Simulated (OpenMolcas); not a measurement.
# Sm³⁺ in Cs2NaYF6: CASSCF levels and susceptibility

Which state of Sm³⁺ lies lowest among these ligands, how large is the field, and what χT follows?

Method: state-averaged CASSCF, spin-orbit coupling by RASSI with atomic mean-field integrals. Code: OpenMolcas 26.06.

**1. Starting point**

| Item | Value |
| --- | --- |
| Species | Sm³⁺ (samarium, Z = 62, 59 electrons) |
| Basis | ANO-RCC-VDZP [7s6p4d2f1g], 176 functions with the ligands |
| Scalar Hamiltonian | DKH2, point nucleus |
| Inactive shells | 1s 2s 2p 3s 3p 3d 4s 4p 4d 5s 5p of the metal, and all ligand shells |
| Active space | 5 electrons in 7 orbitals (4f) |
| Some configurations of this space | 4f⁵ |
| Orbitals | optimised for the highest spin of each parity, averaged over all roots |

The outer shells:

4f5
```
4f [↑ ][↑ ][↑ ][↑ ][↑ ][  ][  ]
```

Sm³⁺ is taken with its 6 nearest fluoride ions at 2.384 Å, on the cation site of Cs2NaYF6 (a = 9.075 Å). The rest of the host is ab initio model potentials to 7.6 Å, with orthogonalisation functions on the cations behind the ligands, and point charges beyond; the distance is set by hand, nothing relaxes, and no local charge compensation is placed. Ligand basis ANO-RCC-VDZP.

```xyz
15

Sm    0.0000    0.0000    0.0000
F     2.3840    0.0000    0.0000
F     0.0000    2.3840    0.0000
F    -2.3840    0.0000    0.0000
F     0.0000   -2.3840    0.0000
F     0.0000    0.0000    2.3840
F     0.0000    0.0000   -2.3840
Cs    2.2687   -2.2687   -2.2687
Cs   -2.2687    2.2687    2.2687
Cs    2.2687   -2.2687    2.2687
Cs   -2.2687    2.2687   -2.2687
Cs    2.2687    2.2687   -2.2687
Cs   -2.2687   -2.2687    2.2687
Cs    2.2687    2.2687    2.2687
Cs   -2.2687   -2.2687   -2.2687
```

The work runs as a chain of OpenMolcas steps in one folder; each step below is one input file. Labels, J, g values, rates, χT and fits are worked out afterwards by a script from the matrices that RASSI stores.

**2. One- and two-electron integrals**

Contents of a.inp:

```
&GATEWAY
Basis set
Sm.ANO-RCC-VDZP.
Sm1 0.0 0.0 0.0 Angstrom
End of basis
Basis set
F.ANO-RCC-VDZP.
L1 2.384000 0.000000 0.000000 Angstrom
L2 0.000000 2.384000 0.000000 Angstrom
L3 0.000000 0.000000 2.384000 Angstrom
End of basis
Basis set
Na.EMB-AIMP.Ruiperez.7s4p.1s1p.ECP.Cs2NaYF6.
PseudoCharge
* 3 symmetry-unique lattice sites within 7.6 angstrom
End of basis
Basis set
Cs.EMB-AIMP.Ruiperez.0s.0s.ECP.Cs2NaYF6.
PseudoCharge
* 16 symmetry-unique lattice sites within 7.6 angstrom
End of basis
Basis set
F.EMB-AIMP.Ruiperez.0s.0s.ECP.Cs2NaYF6.
PseudoCharge
* 27 symmetry-unique lattice sites within 7.6 angstrom
End of basis
Basis set
Y.EMB-AIMP.Ruiperez.0s.0s.ECP.Cs2NaYF6.
PseudoCharge
* 6 symmetry-unique lattice sites within 7.6 angstrom
End of basis
Symmetry
XYZ
AngMom=0.0 0.0 0.0
AMFI
RICD
XField
1537 Angstrom 0
* Evjen-weighted lattice charges
&SEWARD
```

The run is started by

```sh
$ OMP_NUM_THREADS=1 MOLCAS_MEM=2457 MOLCAS_PROJECT=a pymolcas a.inp > a.log
```

Output:

```text
Basis set label: SM.ANO-RCC...7S6P4D2F1G.

      Electronic valence basis set:
      ------------------
      Associated Effective Charge  62.000000 au
      Associated Actual Charge     62.000000 au
      Nuclear Model: Point charge

      Shell  nPrim  nBasis  Cartesian Spherical Contaminant
         s      25       7        X
         p      22       6        X
         d      15       4                 X
         f      11       2                 X
         g       4       1                 X
                  Relativistic Douglas-Kroll-Hess integrals:
                    - DKH order of Hamiltonian: 2
                    - DKH order of Properties : 0
                  Atomic mean-field integrals
```

**3. CASSCF: sextets, 21 roots**

Contents of a.inp:

```
&RASSCF
FileOrb=start.orb
Symmetry=2
Spin=6
nActEl=5 0 0
Inactive=30 27
Ras2=0 7
CIRoot=21 21 1
SDav=21
CIMx=300
Iter=150 100
PrWF=0.3
OrbListing=Nothing
MaxOrb=0
LevShft=1.0
>>> COPY $Project.JobIph JOB001
```

The run is started by

```sh
$ OMP_NUM_THREADS=1 MOLCAS_MEM=2457 MOLCAS_PROJECT=a pymolcas a.inp > a.log
```

start.orb holds start orbitals that the driver prepared beforehand, or those of the step before.

Output (excerpt; [...] marks lines left out):

```text
[...]
      Number of active orbitals                  7
[...]
      Spin quantum number                      2.5
[...]
      Active orbitals                            0   7
[...]
      Number of CSFs                            21
      Number of root(s) required                21
[...]
      Convergence after 12 iterations
[...]
      Natural orbitals and occupation numbers for root  1
      sym 2:   0.289570   0.759079   0.759079   0.289570   0.951351   0.951351   1.000000
      Natural orbitals and occupation numbers for root  2
      sym 2:   1.000000   0.951347   0.951347   0.289560   0.759093   0.759093   0.289560
      Natural orbitals and occupation numbers for root  3
      sym 2:   0.289437   0.951292   0.951292   1.000000   0.289437   0.759271   0.759271
::    RASSCF root number  1 Total energy: -11017.05650155
::    RASSCF root number  2 Total energy: -11017.05650155
::    RASSCF root number  3 Total energy: -11017.05650155
[...]
::    RASSCF root number 18 Total energy: -11017.02421356
::    RASSCF root number 19 Total energy: -11016.91304622
::    RASSCF root number 20 Total energy: -11016.91304622
::    RASSCF root number 21 Total energy: -11016.91304622
```

**4. Reference wave functions, quartets, 162 roots**

Contents of a.inp:

```
&RASSCF
FileOrb=start.orb
Symmetry=2
Spin=4
nActEl=5 0 0
Inactive=30 27
Ras2=0 7
CIRoot=162 162 1
SDav=224
CIMx=300
Iter=150 100
PrWF=0.3
OrbListing=Nothing
MaxOrb=0
CIOnly
LevShft=1.0
>>> COPY $Project.JobIph JOB002
```

The run is started by

```sh
$ OMP_NUM_THREADS=1 MOLCAS_MEM=2457 MOLCAS_PROJECT=a pymolcas a.inp > a.log
```

Output (excerpt; [...] marks lines left out):

```text
[...]
      Number of active orbitals                  7
[...]
      Spin quantum number                      1.5
[...]
      Active orbitals                            0   7
[...]
      Number of CSFs                           224
      Number of root(s) required               162
[...]
      Natural orbitals and occupation numbers for root  1
      sym 2:   0.593715   0.979015   0.746614   0.593715   0.746614   0.593715   0.746614
      Natural orbitals and occupation numbers for root  2
      sym 2:   0.506624   0.864689   0.899072   0.543941   0.826399   0.575917   0.783358
      Natural orbitals and occupation numbers for root  3
      sym 2:   0.493611   0.896726   0.855317   0.763153   0.571137   0.866911   0.553145
::    RASSCF root number  1 Total energy: -11016.95520594
::    RASSCF root number  2 Total energy: -11016.95515724
::    RASSCF root number  3 Total energy: -11016.95515724
[...]
::    RASSCF root number 27 Total energy: -11016.95237188
::    RASSCF root number 28 Total energy: -11016.95220103
::    RASSCF root number 29 Total energy: -11016.95220103
::    RASSCF root number 30 Total energy: -11016.95220103
```

CIOnly: the orbitals of an earlier block are kept, and only the CI is solved.

**5. Reference wave functions, doublets, 162 roots**

Contents of a.inp:

```
&RASSCF
FileOrb=start.orb
Symmetry=2
Spin=2
nActEl=5 0 0
Inactive=30 27
Ras2=0 7
CIRoot=162 162 1
SDav=490
CIMx=300
Iter=150 100
PrWF=0.3
OrbListing=Nothing
MaxOrb=0
CIOnly
LevShft=1.0
>>> COPY $Project.JobIph JOB003
```

Output (excerpt; [...] marks lines left out):

```text
[...]
      Number of active orbitals                  7
[...]
      Spin quantum number                      0.5
[...]
      Active orbitals                            0   7
[...]
      Number of CSFs                           490
      Number of root(s) required               162
[...]
      Natural orbitals and occupation numbers for root  1
      sym 2:   0.440996   0.941131   0.794190   0.642612   0.796226   0.643611   0.741234
      Natural orbitals and occupation numbers for root  2
      sym 2:   0.440916   0.940863   0.742286   0.644250   0.643223   0.793371   0.795091
      Natural orbitals and occupation numbers for root  3
      sym 2:   0.644420   0.940990   0.793072   0.440952   0.796282   0.741808   0.642475
::    RASSCF root number  1 Total energy: -11016.90406714
::    RASSCF root number  2 Total energy: -11016.90406714
::    RASSCF root number  3 Total energy: -11016.90406714
[...]
::    RASSCF root number 27 Total energy: -11016.89467544
::    RASSCF root number 28 Total energy: -11016.89467544
::    RASSCF root number 29 Total energy: -11016.89467544
::    RASSCF root number 30 Total energy: -11016.89465399
```

CIOnly: the orbitals of an earlier block are kept, and only the CI is solved.

**6. State interaction with spin-orbit coupling**

Contents of a.inp:

```
&RASSI
NrOfJobIphs=3 21 108 40
1 2 3 4 5 6 7 8 9 10 11 12 13 14 15 16 17 18 19 20 21
1 2 3 4 5 6 7 8 9 10 11 12 13 14 15 16 17 18 19 20 21 22 23 24 25 26 27
28 29 30 31 32 33 34 35 36 37 38 39 40 41 42 43 44 45 46 47 48 49 50 51
52 53 54 55 56 57 58 59 60 61 62 63 64 65 66 67 68 69 70 71 72 73 74 75
76 77 78 79 80 81 82 83 84 85 86 87 88 89 90 91 92 93 94 95 96 97 98 99
100 101 102 103 104 105 106 107 108
1 2 3 4 5 6 7 8 9 10 11 12 13 14 15 16 17 18 19 20 21 22 23 24 25 26 27
28 29 30 31 32 33 34 35 36 37 38 39 40
IphNames
JOB001
JOB002
JOB003
EJob
SpinOrbit
DIPRint=1.0
SOCoupling=1000.0
Subsets=2
Property=9
'ANGMOM' 1 'ANGMOM' 2 'ANGMOM' 3 'MLTPL  1' 1 'MLTPL  1' 2 'MLTPL  1' 3
'AMFI' 1 'AMFI' 2 'AMFI' 3
SOProperty=3
'ANGMOM' 1 'ANGMOM' 2 'ANGMOM' 3
```

Output (excerpt; [...] marks lines left out):

```text
SPIN-FREE ENERGIES:
  (Shifted by EMIN (a.u.) =     -11017.0565015540)
 SF State       Relative EMIN(au)   Rel lowest level(eV)    D:o, cm**(-1)
     1             0.0000000000        0.0000000000              0.0000
     2             0.0000000000        0.0000000000              0.0000
     3             0.0000000000        0.0000000000              0.0000
     4             0.0006984911        0.0190069120            153.3011
     5             0.0006984911        0.0190069120            153.3011
     6             0.0014599752        0.0397279477            320.4275
     7             0.0014599752        0.0397279477            320.4275
     8             0.0014599752        0.0397279477            320.4275
     9             0.0029426277        0.0800729801            645.8321
    10             0.0029426277        0.0800729801            645.8321
[...]
Eigenvalues of complex Hamiltonian:
   -----------------------------------
  (Shifted by EMIN (a.u.) =     -11017.0565015540)
 SO State       Relative EMIN(au)   Rel lowest level(eV)    D:o, cm**(-1)
     1            -0.0198234494        0.0000000000              0.0000
     2            -0.0198234494        0.0000000000              0.0000
     3            -0.0190824026        0.0201649095            162.6410
     4            -0.0190824026        0.0201649095            162.6410
     5            -0.0190824027        0.0201649074            162.6409
     6            -0.0190824027        0.0201649074            162.6409
     7            -0.0148055656        0.1365435729           1101.2982
     8            -0.0148055656        0.1365435729           1101.2982
     9            -0.0141665910        0.1539309592           1241.5369
    10            -0.0141665910        0.1539309592           1241.5369
    11            -0.0141253559        0.1550530223           1250.5870
[...]
```

Time for these steps: 2 min (1 thread of Arm Neoverse V1, shared host).

Spin-free states, with their symmetry labels:

```csv
state,degeneracy,E (cm-1),free-ion L (%)
6T1,3,0,H (99)
6E,2,153,H (100)
6T2,3,320,H (100)
6T1,3,646,H (100)
6A2,1,6935,F (100)
6T2,3,6939,F (100)
6T1,3,7086,F (99)
4A1,1,22232,I (97)
4T1,3,22243,I (90)
4T2,3,22274,I (83)
4A2,1,22417,F (53)
4T2,3,22578,M (79)
4A2,1,22602,M (80)
4T1,3,22611,M (95)
4T2,3,22689,I (64)
4E,2,22751,I (97)
4E,2,22795,M (98)
4T1,3,22806,M (92)
4A2,1,22830,I (63)
4A1,1,22854,M (96)
quartet,6,22891,F (71)
4T1,3,23251,M (97)
4T2,3,23269,M (96)
4A1,1,23751,G (99)
```

With spin-orbit coupling:

```tsv
E (cm-1)	Degeneracy	Label	2S+1	J	abs mJ (%)	g
0.0	2	Γ7	6	2.52	3/2 (83)	0.03 0.03 0.03
162.6	4	Γ8	6	2.55	1/2 (49)	
1101	2	Γ6	6	3.51	1/2 (58)	2.17 2.17 2.17
1242	2	Γ7	6	3.50	5/2 (74)	2.02 2.02 2.02
1251	4	Γ8	6	3.51	3/2 (37)	
2390	2	Γ6	6	4.50	1/2 (58)	4.14 4.14 4.14
2497	4	Γ8	6	4.51	3/2 (47)	
2543	4	Γ8	6	4.51	5/2 (47)	
3895	4	Γ8	6	5.49	1/2 (31)	
3940	4	Γ8	6	5.51	5/2 (37)	
3943	2	Γ7	6	5.52	3/2 (46)	4.43 4.43 4.43
3946	2	Γ6	6	5.51	7/2 (72)	4.22 4.22 4.22
5401	2	Γ6	6	6.50	9/2 (68)	6.21 6.21 6.21
5403	4	Γ8	6	6.50	7/2 (36)	
5428	2	Γ7	6	6.49	5/2 (54)	1.53 1.53 1.53
5516	2	Γ7	6	6.50	3/2 (55)	2.40 2.40 2.40
5537	4	Γ8	6	6.50	1/2 (42)	
6851	4	Γ8	6	7.49	9/2 (39)	
6943	4	Γ8	6	7.49	7/2 (39)	
7154	2	Γ7	6	7.47	13/2 (40)	7.53 7.53 7.53
7267	4	Γ8	6	7.50	3/2 (32)	
7299	2	Γ6	6	7.50	1/2 (51)	6.61 6.61 6.61
8252	2	Γ6	6	0.56	1/2 (100)	0.67 0.67 0.67
8541	4	Γ8	6	1.54	1/2 (50)
```

The table of states holds 24 of 68 computed; the rest, higher up, is left out. Principal g values are given for doublets only; a zero marks a field direction without first-order Zeeman splitting.

Powder χT (cm³ K/mol): 0.00 at 2 K, 0.01 at 5 K, 0.01 at 10 K, 0.02 at 20 K, 0.06 at 50 K, 0.12 at 100 K, 0.17 at 150 K, 0.22 at 200 K, 0.26 at 250 K, 0.30 at 300 K.

The orbitals of the open shell are 100 to 100 % metal; the Mulliken charge of the metal is +2.56 e.

Stevens parameters of the J = 5/2 multiplet, 163 cm⁻¹ wide (cm⁻¹): B40 = 4.474e-01, B44 = 2.289e+00.

**7. What came out**

| quantity | value |
| --- | --- |
| method | CASSCF |
| spin-free ground state | 6T1, 3-fold in its orbital part |
| first state of the same spin within the active space | 6E at 153 cm⁻¹ |
| lowest level | 2-fold Γ7, g = 0.03, 0.03, 0.03 |
| next level | 162.6 cm⁻¹ |
| χT at 300 K | 0.30 cm³ K/mol |
| effective moment at 300 K | 1.56 μB |

What this shows: The spin-free ground state (6T1) comes to 99 % from free-ion H terms and keeps the highest spin of the shell. The quartets, doublets rest on orbitals optimised for another spin in at least one step, which raises them against the optimised states. Not all states of the active space went into the spin-orbit step. High states of lower spin are left out of the spin-orbit mixing, and CASSCF puts spin-flip levels too high. 
